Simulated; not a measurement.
# TaV2: one candidate structure

Where does TaV2 go from the start given, Ti2Pd type (I4/mmm, No. 139)?

Program: an electronic-structure code. Level of theory: DFT PBE, scalar-relativistic, plane waves, PAW. These are calculated values, not measurements.

### 1 Starting point

Symmetry: I4/mmm, No. 139, tetragonal system. Conventional cell: a = 3.091 Å, b = 3.091 Å, c = 10.059 Å, α = 90.00°, β = 90.00°, γ = 90.00°. Ta (site symmetry 4/mmm) is surrounded by 8 V at 2.71 Å and 4 Ta at 3.09 Å. V (site symmetry 4mm) is surrounded by 4 Ta at 2.71 Å and 9 V at 2.84 to 3.22 Å.

Structure file:

```cif
data_structure
_symmetry_space_group_name_H-M 'I4/mmm'
_symmetry_Int_Tables_number 139
_cell_length_a 3.0914
_cell_length_b 3.0914
_cell_length_c 10.0585
_cell_angle_alpha 90.000
_cell_angle_beta 90.000
_cell_angle_gamma 90.000
_cell_volume 96.13
loop_
_atom_site_label
_atom_site_type_symbol
_atom_site_symmetry_multiplicity
_atom_site_Wyckoff_symbol
_atom_site_fract_x
_atom_site_fract_y
_atom_site_fract_z
_atom_site_occupancy
Ta1 Ta 2 a 0.00000 0.00000 0.00000 1
V1 V 4 e 0.00000 0.00000 0.34000 1
```

### 2 A first look at the start

Input file input.yaml:

```yaml
crystal:
  lattice:
    - [-1.545694261, 1.545694261, 5.0292589321]
    - [1.545694261, -1.545694261, 5.0292589321]
    - [1.545694261, 1.545694261, -5.0292589321]
  atoms:
    - { symbol: Ta, position: [0.0, 0.0, 0.0] }
    - { symbol: V, position: [0.34, 0.34, 0.0], spin: 2.0 }
    - { symbol: V, position: [0.66, 0.66, 0.0], spin: 2.0 }
basis:
  ecutwfc: 420
kpoints:
  mp_grid: { grid: [8, 8, 8] }
hamiltonian:
  xc: pbe
scf:
  occupations: { method: gaussian, width: 0.1 }
  lower_state_search: "off"
output:
  forces: true
  stress: true
  eigenvalues: true
  populations: true
magnetization:
  spin_polarized: true
```

Started as:

```console
$ dft run input.yaml --threads 1 --pin off --max-ram 2560MiB --backend cpu --events-out ev --progress --plain --runs-dir out
```

Log, shortened:

```text
[...]
SCF converged after 22 iterations
Magnetization: -0.0000 μB (19.5000 up, 19.5000 down)
Absolute magnetization: 0.0000 μB (∫|ρ↑−ρ↓|, with the PAW one-centre terms)
Spin contamination: 0.0000 ħ² per cell (⟨S²⟩ above its minimum at these occupations)
Per-site moments (μB) at R_I (Å): [(1.4105985298048123e-6, 1.1197221365593144), (-1.4299780464811307e-5, 1.1197221365593144), (-1.4299780464764219e-5, 1.1197221365593144)]
Free energy (F): -15756.649218 eV
[...]
E sigma→0 (E₀):  -15756.636082 eV
Entropy (-TS):   -0.026272 eV (-8.757 meV/atom)
Fermi energy:    16.110268 eV
[...]
--- Forces (eV/Å), atoms counted from 1 ---
  atom   1  Ta    -0.00000000     0.00000000     0.00000000
  atom   2  V      0.00000000    -0.00000000    -1.17435094
  atom   3  V      0.00000000     0.00000000     1.17435094
[...]
--- Stress (GPa, compression-positive) ---
       -3.002793       0.000000       0.000000
        0.000000      -3.002793       0.000000
       -0.000000       0.000000     -12.987438
  P = ⅓ Tr σ = -6.3310 GPa (-63.310 kbar)
--- Band table (eV; the first three rows and the last of 118) ---
[... band rows left out ...]
[...]
--- Löwdin populations: 3 sites ---
  site symbol       q [e]    m [muB]
     0     Ta     13.1245     0.0000
     1      V     12.7513    -0.0000
     2      V     12.7513    -0.0000
  spilling = 0.009562 (of n_electrons = 39.000000)
```

It took 21 s on 1 thread of Arm Neoverse V1, shared host; peak memory 0.4 GiB.

By site:

```csv
atom,Löwdin electrons
Ta1,13.12
V2,12.75
V3,12.75
```

The Löwdin counts miss 0.37 of the 39 electrons, which the atomic orbitals do not span, so they are no charges.

The probe gives pressure -6.3 GPa, largest force 1.17 eV/Å, gap on this mesh none (metal). Stress or forces are large, so a loose relaxation on a coarse mesh comes first.

[end of part 1 of 3]
